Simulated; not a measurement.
**C2H6S (ethanethiol): BHLYP/def2-SVPD**

What is the electronic atomisation energy of C2H6S (ethanethiol) at BHLYP/def2-SVPD? 

The calculation is run with an electronic-structure code.

39 further runs of the same task are left out: 39 set aside as unsound or not needed.

## 1. Starting point

The species is C2H6S (9 atoms), meant as a singlet with charge 0. SMILES: `CCS`. Geometry: relaxed at PBE0-D4/def2-TZVP. This is one conformer, not always the lowest.

Bond lengths: C1–C2 1.514 Å, C2–S3 1.813 Å, C1–H4 1.091 Å, C1–H5 1.094 Å, C1–H6 1.093 Å, C2–H7 1.093 Å, C2–H8 1.092 Å, S3–H9 1.343 Å. Some angles: C1–C2–S3 114.1°, C1–C2–H7 110.8°, C1–C2–H8 111.5°, S3–C2–H7 104.0°, S3–C2–H8 109.1°, C2–C1–H4 111.0°, C2–C1–H5 110.6°, C2–C1–H6 111.0°, C2–S3–H9 96.8°, H7–C2–H8 106.9°.

## 2. A single-point energy at BHLYP/def2-SVPD

Input file job.yaml:

```yaml
basis:
  gaussian:
    orbitals: def2-SVPD
crystal:
  periodic: [false, false, false]
  atoms:
    - {symbol: C, position_ang: [-0.681060, 0.352580, -0.582130]}
    - {symbol: C, position_ang: [0.639520, -0.221900, -0.114960]}
    - {symbol: S, position_ang: [0.539160, -1.132170, 1.449440]}
    - {symbol: H, position_ang: [-1.434960, -0.430450, -0.679020]}
    - {symbol: H, position_ang: [-0.564240, 0.844440, -1.552390]}
    - {symbol: H, position_ang: [-1.058220, 1.094540, 0.125580]}
    - {symbol: H, position_ang: [1.015160, -0.960450, -0.827390]}
    - {symbol: H, position_ang: [1.403980, 0.552440, -0.028340]}
    - {symbol: H, position_ang: [0.140660, -0.099050, 2.209210]}
hamiltonian:
  xc: {name: BHLYP}
accuracy: high
output:
  orbitals: {seedname: orbitals}
```

The run is started by

```sh
$ dft run job.yaml --threads 1 --pin off --max-ram 3480MiB --events-out events.jsonl --progress --plain --runs-dir runs
```

What it wrote:

```text
Warning: RAYON_NUM_THREADS=1 ignored (pool sized by the plan → 1); use --threads N
Functional definition: BHLYP
  name "BHLYP"
  parameter a = 0.5
  exchange = (1 - a)*b88_x + a*exact_x
  correlation = lyp_c
2301 factors; integrals over basis functions are off by at most 3.7e-9 eV
mean field evaluation 1: about -12998.0893 eV, gradient 3.4e1 eV
mean field evaluation 2: about -12998.7568 eV, gradient 2.9e1 eV
mean field evaluation 4: about -13000.9041 eV, gradient 1.1e0 eV
mean field evaluation 8: about -13001.1417 eV, gradient 1.1e-1 eV
mean field evaluation 16: about -13001.1418 eV, gradient 1.8e-5 eV
mean field -13001.14177743 eV, -477.7831478302 hartree, gradient 2.0e-8 eV, S^2 0.000000; 0 other end points of the search recorded, 0 dependent functions left out
reference -13001.14180509 eV, -477.7831488467 hartree; 17, 17 occupied and 98, 98 virtual orbitals, 2301 factors
Total energy: -13001.14180509 eV, -477.7831488467 hartree
```

Wall time 13 s (1 thread of Arm Neoverse V1, shared host); peak memory 0.4 GiB.

## 3. The C atom, same level

Input file input.yaml:

```yaml
crystal:
  periodic: [false, false, false]
  atoms:
    - {symbol: C, position_ang: [0.000000, 0.000000, 0.000000]}
basis:
  gaussian:
    orbitals: def2-SVPD
accuracy: high
magnetization:
  spin_polarized: true
  initial_magnetization: 2
hamiltonian:
  xc: {name: BHLYP}
```

Run the same way, it converges to -37.80276 Eh (log not shown).

## 4. The H atom, same level

Input file in.yaml:

```yaml
crystal:
  periodic: [false, false, false]
  atoms:
    - {symbol: H, position_ang: [0.000000, 0.000000, 0.000000]}
basis:
  gaussian: {orbitals: def2-SVPD}
accuracy: high
hamiltonian: {xc: {name: BHLYP}}
magnetization: {spin_polarized: true, initial_magnetization: 1}
```

The run is started by

```sh
$ dft run in.yaml --threads 1 --pin off --max-ram 3480MiB --events-out events.jsonl --progress --plain --runs-dir runs
```

What it wrote:

```text
Warning: RAYON_NUM_THREADS=1 ignored (pool sized by the plan → 1); use --threads N
[... 5 set-up lines as earlier in the session ...]
33 factors; integrals over basis functions are off by at most 2.1e-9 eV
mean field evaluation 1: about -13.5381 eV, gradient 8.2e-1 eV
mean field evaluation 2: about -13.5466 eV, gradient 1.5e-1 eV
mean field evaluation 4: about -13.5469 eV, gradient 1.0e-4 eV
mean field evaluation 8: about -13.5469 eV, gradient 2.4e-8 eV
mean field -13.54689866 eV, -0.4978393432 hartree, gradient 2.4e-8 eV, S^2 0.750000; 0 other end points of the search recorded, 0 dependent functions left out
reference -13.54691167 eV, -0.4978398215 hartree; 1, 0 occupied and 7, 8 virtual orbitals, 33 factors
Total energy: -13.54691167 eV, -0.4978398215 hartree
```

It took 0.12 s on 1 thread of Arm Neoverse V1, shared host.

## 5. The S atom

Input file run.yaml:

```yaml
basis:
  gaussian:
    orbitals: def2-SVPD
crystal:
  periodic: [false, false, false]
  atoms:
    - {symbol: S, position_ang: [0.000000, 0.000000, 0.000000]}
hamiltonian:
  xc: {name: BHLYP}
magnetization:
  spin_polarized: true
  initial_magnetization: 2
accuracy: high
```

The run is started by

```sh
$ dft run run.yaml --threads 1 --pin off --max-ram 3480MiB --events-out events.jsonl --progress --plain --runs-dir runs
```

What it wrote:

```text
Warning: RAYON_NUM_THREADS=1 ignored (pool sized by the plan → 1); use --threads N
[... 5 set-up lines as earlier in the session ...]
212 factors; integrals over basis functions are off by at most 3.4e-9 eV
mean field evaluation 1: about -10829.8191 eV, gradient 2.9e0 eV
mean field evaluation 2: about -10829.8853 eV, gradient 7.3e-1 eV
mean field evaluation 4: about -10829.8933 eV, gradient 1.8e-1 eV
mean field evaluation 8: about -10829.8936 eV, gradient 6.5e-4 eV
mean field evaluation 16: about -10829.8936 eV, gradient 5.2e-8 eV
mean field -10829.89360361 eV, -397.9912491672 hartree, gradient 5.2e-8 eV, S^2 2.004176; 0 other end points of the search recorded, 0 dependent functions left out
reference -10829.89361937 eV, -397.9912497464 hartree; 9, 7 occupied and 18, 20 virtual orbitals, 212 factors
Total energy: -10829.89361937 eV, -397.9912497464 hartree
```

It took 0.77 s on 1 thread of Arm Neoverse V1, shared host.

## 6. What came out

Level: BHLYP/def2-SVPD.

| quantity | value |
| --- | --- |
| molecule: total energy | -477.78315 Eh |
| molecule: HOMO energy | -7.93 eV |
| molecule: LUMO energy | 0.86 eV |
| molecule: HOMO–LUMO gap | 8.79 eV |
| C atom: total energy | -37.80276 Eh |
| C atom: ⟨S²⟩ | 2.005 |
| H atom: total energy | -0.49784 Eh |
| H atom: ⟨S²⟩ | 0.750 |
| S atom: total energy | -397.99125 Eh |
| S atom: ⟨S²⟩ | 2.004 |
| electronic atomisation energy | 32.636 eV |

Taking the molecule apart into free atoms costs 32.64 eV (3149 kJ/mol), before zero-point energy and without spin-orbit coupling.
